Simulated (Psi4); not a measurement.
# SnNH4F (SMILES [NH2][SnH2][F]) at M06-2X/def2-SVP (core potential)

What is the vertical ionisation energy of SnNH4F at M06-2X/def2-SVP (core potential)? 

Program for the calculation: Psi4 1.11.

1 further run of the same task is left out (set aside as unsound or not needed).

## Step 1: The system as given

SnNH4F has 7 atoms, charge 0, and is taken as a singlet. As SMILES, `[NH2][SnH2][F]`. The shape is that of a PBE0-D4/def2-TZVP optimisation. This is one conformer, not always the lowest.

Bond lengths: N1–Sn2 1.995 Å, Sn2–F3 1.926 Å, N1–H4 1.008 Å, N1–H5 1.008 Å, Sn2–H6 1.699 Å, Sn2–H7 1.699 Å. Angles: N1–Sn2–F3 105.2°, N1–Sn2–H6 111.6°, N1–Sn2–H7 111.8°, F3–Sn2–H6 103.8°, F3–Sn2–H7 103.8°, Sn2–N1–H4 117.7°, Sn2–N1–H5 117.8°, H6–Sn2–H7 119.0°, H4–N1–H5 110.3°.

## Step 2: Energy and forces at M06-2X/def2-SVP (core potential)

calc.in reads:

```
memory 2200 mb

molecule system {
  0 1
  N     -0.824600     0.088300    -0.943000
  Sn     0.497700    -0.065100     0.542900
  F      0.233900    -1.827500     1.272400
  H     -1.584200     0.741400    -0.829600
  H     -0.469500     0.125500    -1.885700
  H      0.113100     0.971100     1.833800
  H      2.094900    -0.101800    -0.036600
  symmetry c1
  no_reorient
  no_com
}

set globals {
  basis def2-SVP
  puream true
  e_convergence 1e-09
  d_convergence 1e-08
  scf_type pk
  dft_radial_points 99
  dft_spherical_points 590
}

energy_value, wavefunction = gradient("m06-2x", return_wfn=True)
oeprop(wavefunction, "QUADRUPOLE", "LOWDIN_CHARGES", "WIBERG_LOWDIN_INDICES", title="M06-2X")
print_variables()
```

On the command line:

```bash
$ psi4 calc.in calc.out -n 1
```

calc.out:

```text
[...]
    !!!  WARNING: ECP capability is in beta. Please check occupations closely.  !!!
[...]
  Running in c1 symmetry.
[...]
  Nuclear repulsion =  145.283382765587589
[...]
  Multiplicity = 1
[...]
  Nalpha       = 21
  Nbeta        = 21
[...]
    Number of basis functions: 74
[...]
   @RKS iter   1:  -370.80396395273220   -1.63910e+00   1.03314e-02 ADIIS/DIIS
[...]
   @RKS iter  11:  -371.04776347337173   -2.84217e-12   5.10581e-09 DIIS
[...]
    Orbital Energies [Eh]
    ---------------------
    Doubly Occupied:
       1A    -25.165918     2A    -14.743337     3A     -5.349489
       4A     -3.665940     5A     -3.664138     6A     -3.663671
       7A     -1.238205     8A     -1.181965     9A     -1.178071
      10A     -1.174609    11A     -1.173759    12A     -1.144283
      13A     -0.918841    14A     -0.585846    15A     -0.552154
      16A     -0.462195    17A     -0.453444    18A     -0.451865
      19A     -0.413710    20A     -0.385327    21A     -0.325268
[...]
  @RKS Final Energy:  -371.04776347337173
   => Energetics <=
    Nuclear Repulsion Energy =            145.2833827655875893
    One-Electron Energy =                -882.2252361462842600
    Two-Electron Energy =                 383.7377684737213031
    DFT Exchange-Correlation Energy =     -17.8436785663963562
    Empirical Dispersion Energy =           0.0000000000000000
    VV10 Nonlocal Energy =                  0.0000000000000000
    Total Energy =                       -371.0477634733717309
[...]
  -Total Gradient:
     Atom            X                  Y                   Z
    ------   -----------------  -----------------  -----------------
       1        0.000734543768    -0.000167540901     0.000735368639
       2       -0.003311067118    -0.001646887845    -0.002558930061
       3        0.000552873849     0.008324885051    -0.004199137188
       4        0.005671247981    -0.002978031177     0.000527047359
       5       -0.000559095595     0.000427469474     0.006484432302
       6        0.000271617603    -0.002922142482    -0.002402490014
       7       -0.003501580802    -0.000880972263     0.001162879373
[...]
 Multipole Moments:
 ------------------------------------------------------------------------------------
     Multipole            Electronic (a.u.)      Nuclear  (a.u.)        Total (a.u.)
 ------------------------------------------------------------------------------------
 L = 1.  Multiply by 2.5417464519 to convert [e a0] to [Debye]
 Dipole X            :        -13.8700841           14.0531373            0.1830532
 Dipole Y            :         30.7538181          -29.3387540            1.4150641
 Dipole Z            :        -30.6221067           30.0018589           -0.6202478
 Magnitude           :                                                    1.5558349
 L = 2.  Multiply by 1.3450342976 to convert [e a0^2] to [Debye ang]
 Quadrupole XX       :        -90.5251278           63.6834165          -26.8417112
 Quadrupole XY       :         21.9695105          -22.8778090           -0.9082984
[...]
```

Wall time 25 s (1 thread of Intel Xeon Platinum 8488C (Sapphire Rapids), shared host); peak memory 1.1 GiB.

## Step 3: The doublet cation, same level

fh4nsn.dat reads:

```
memory 2.2 GB

molecule molecule1 {
  1 2
  N     -0.824600     0.088300    -0.943000
  Sn     0.497700    -0.065100     0.542900
  F      0.233900    -1.827500     1.272400
  H     -1.584200     0.741400    -0.829600
  H     -0.469500     0.125500    -1.885700
  H      0.113100     0.971100     1.833800
  H      2.094900    -0.101800    -0.036600
  units angstrom
  symmetry c1
  no_reorient
  no_com
}

set basis def2-SVP
set reference uks
set puream true
set e_convergence 1e-09
set d_convergence 1e-08
set scf_type pk
set dft_radial_points 99
set dft_spherical_points 590
set maxiter 100

energy_value, wavefunction = gradient("m06-2x", return_wfn=True)
oeprop(wavefunction, "WIBERG_LOWDIN_INDICES", "DIPOLE", "MAYER_INDICES", title="M06-2X")
```

On the command line:

```bash
$ psi4 fh4nsn.dat fh4nsn.out -n 1
```

fh4nsn.out (excerpt; [...] marks lines left out):

```text
[...]
    !!!  WARNING: ECP capability is in beta. Please check occupations closely.  !!!
[...]
  Running in c1 symmetry.
[...]
  Nuclear repulsion =  145.283382765587589
[...]
  Multiplicity = 2
[...]
  Nalpha       = 21
  Nbeta        = 20
[...]
    Number of basis functions: 74
[...]
   @UKS iter   1:  -370.33778261537549   -1.17292e+00   1.03106e-02 ADIIS/DIIS
[...]
   @UKS iter  17:  -370.67976471018522   -3.35376e-12   9.06311e-09 DIIS
[...]
   @S^2 Observed:                7.543182802E-01
[...]
  @UKS Final Energy:  -370.67976471018522
   => Energetics <=
    Nuclear Repulsion Energy =            145.2833827655875893
    One-Electron Energy =                -871.8288936446665502
    Two-Electron Energy =                 373.5357925671156067
    DFT Exchange-Correlation Energy =     -17.6700463982218885
    Empirical Dispersion Energy =           0.0000000000000000
    VV10 Nonlocal Energy =                  0.0000000000000000
    Total Energy =                       -370.6797647101852249
[...]
  -Total Gradient:
     Atom            X                  Y                   Z
    ------   -----------------  -----------------  -----------------
       1        0.022172734697    -0.012338896363     0.030594960967
       2       -0.064245322945     0.022748985902    -0.081236297484
       3        0.004718258984    -0.004193329646     0.007386113919
       4        0.025026995349    -0.006608702389     0.002071242640
       5        0.000753029036     0.006820123442     0.025161179210
       6        0.007174286487    -0.003936219361     0.006511893594
       7        0.004284178131    -0.002394982879     0.009323184357
[...]
 Multipole Moments:
 ------------------------------------------------------------------------------------
     Multipole            Electronic (a.u.)      Nuclear  (a.u.)        Total (a.u.)
 ------------------------------------------------------------------------------------
 L = 1.  Multiply by 2.5417464519 to convert [e a0] to [Debye]
 Dipole X            :        -14.5451599           14.0531373           -0.4920226
 Dipole Y            :         30.8087081          -29.3387540            1.4699541
 Dipole Z            :        -31.4081650           30.0018589           -1.4063061
 Magnitude           :                                                    2.0929759
[...]
```

Wall time 46 s (1 thread of Intel Xeon Platinum 8488C (Sapphire Rapids), shared host); peak memory 1.1 GiB.

## Step 4: Outcome

Level: M06-2X/def2-SVP (core potential).

| quantity | value |
| --- | --- |
| singlet SnNH4F: total energy | -371.04776 Eh |
| singlet SnNH4F: dipole moment | 3.95 D |
| singlet SnNH4F: HOMO energy | -8.85 eV |
| singlet SnNH4F: LUMO energy | 0.97 eV |
| singlet SnNH4F: HOMO–LUMO gap | 9.82 eV |
| singlet SnNH4F: largest force on an atom | 0.480 eV/Å |
| doublet cation: total energy | -370.67976 Eh |
| doublet cation: HOMO energy (highest over α and β) | -15.83 eV |
| doublet cation: LUMO energy (lowest over α and β) | -10.95 eV |
| doublet cation: ⟨S²⟩ | 0.754 |
| doublet cation: largest force on an atom | 5.453 eV/Å |
| vertical ionisation energy (to the doublet cation) | 10.014 eV |

**Reading.** The vertical ionisation energy comes to 10.01 eV (231 kcal/mol). The largest force (singlet SnNH4F) is 0.48 eV/Å: the shape isn't a stationary point for this species at this level. −ε(HOMO) before ionisation, 8.85 eV, is 1.16 eV below this ionisation energy.
